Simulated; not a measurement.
Debugging a relaxed scan of one distance of CH3FSn, SMILES [CH3][Sn][F] (unnamed code's Python interface).

The script, `run_relaxed_scan.py`:
```python
"""Relaxed scan of one distance in CH3FSn."""

import warnings

import dft as az
import numpy as np


def main() -> None:
    warnings.simplefilter("ignore", az.DeckWarning)

    geometry_ang = [
        ("C", (-0.3847, 0.4119, -0.3141)),
        ("Sn", (0.3054, -0.6382, 1.3621)),
        ("F", (1.7283, -1.7924, 0.7801)),
        ("H", (-0.7305, -0.2439, -1.0954)),
        ("H", (0.3862, 1.0636, -0.7747)),
        ("H", (-1.2626, 1.1349, -0.0042)),
    ]
    geometry = az.Crystal.molecule()
    for symbol, xyz in geometry_ang:
        geometry = geometry.atom(symbol, xyz)

    calc = (
        geometry.calculation()
        .basis(gaussian="def2-SVP")
        .functional("pbe0")
        .hubbard("C", "p", u_eff=4.0)  # penalises fractional filling of this shell
    )
    symbols = [site.symbol for site in geometry.cartesian_sites]
    pairs = [(0, 1), (0, 3), (0, 4), (0, 5), (1, 2)]
    print("held (A)   E (eV)        ", "  ".join(f"{symbols[i]}{i}-{symbols[j]}{j}" for i, j in pairs))
    for length in [1.08, 1.18, 1.27, 1.41, 1.59]:
        data = calc.relax(constraints=[az.DistanceConstraint((0, 5), at=length)], force_tolerance=0.02, max_steps=60).run(threads=1, pin="off").report
        xyz = np.array(data["positions_ang"])
        print(f"{length:6.2f} {data['free_energy_ev']:14.5f}  ", "  ".join(f"{np.linalg.norm(xyz[i] - xyz[j]):.3f}" for i, j in pairs))


if __name__ == "__main__":
    main()
```

Running `python run_relaxed_scan.py` prints:
```text
held (A)   E (eV)         C0-Sn1  C0-H3  C0-H4  C0-H5  Sn1-F2
Traceback (most recent call last):
  File "run_relaxed_scan.py", line 40, in <module>
    main()
    ~~~~^^
  File "run_relaxed_scan.py", line 34, in main
    data = calc.relax(constraints=[az.DistanceConstraint((0, 5), at=length)], force_tolerance=0.02, max_steps=60).run(threads=1, pin="off").report
           ~~~~~~~~~~~~~~~~~~~~~~~~~~~~~~~~~~~~~~~~~~~~~~~~~~~~~~~~~~~~~~~~~~~~~~~~~~~~~~~~~~~~~~~~~~~~~~~~~~~~~~~~~~^^^^^^^^^^^^^^^^^^^^^^
  ...
dft.RefusalError: invalid value for `basis.gaussian`: such a run doesn't read hamiltonian.hubbard; remove what it names
```
(Library frames cut from the traceback.)

What is wrong, and how is it mended?

The fault: a Hubbard U isn't read in a Gaussian basis. The correction:

```diff
--- before
+++ after
@@ -27,3 +27,2 @@
         .functional("pbe0")
-        .hubbard("C", "p", u_eff=4.0)  # penalises fractional filling of this shell
     )
```

With that change:

Output of `python run_relaxed_scan.py`:
```text
held (A)   E (eV)         C0-Sn1  C0-H3  C0-H4  C0-H5  Sn1-F2
  1.08    -9628.00458   2.194  1.103  1.103  1.080  1.965
  1.18    -9627.92166   2.193  1.103  1.103  1.180  1.965
  1.27    -9627.66261   2.192  1.103  1.103  1.270  1.965
  1.41    -9627.09422   2.189  1.102  1.102  1.410  1.966
  1.59    -9626.40298   2.166  1.099  1.099  1.590  1.965
```

Notes:
- Total energies depend on the basis set; only differences at equal settings carry meaning.
- The energies are electronic: no zero-point or thermal terms, and the basis set is short of its limit.
- def2 sets replace the cores of elements past krypton by effective core potentials.
- The script silences the warnings on its input, which a real study should read.
- Wall time of the script: 3.7 min on 1 thread of Intel(R) Xeon(R) Platinum 8259CL CPU @ 2.50GHz (Skylake/Cascade Lake) (shared host), peak memory 0.23 GiB.
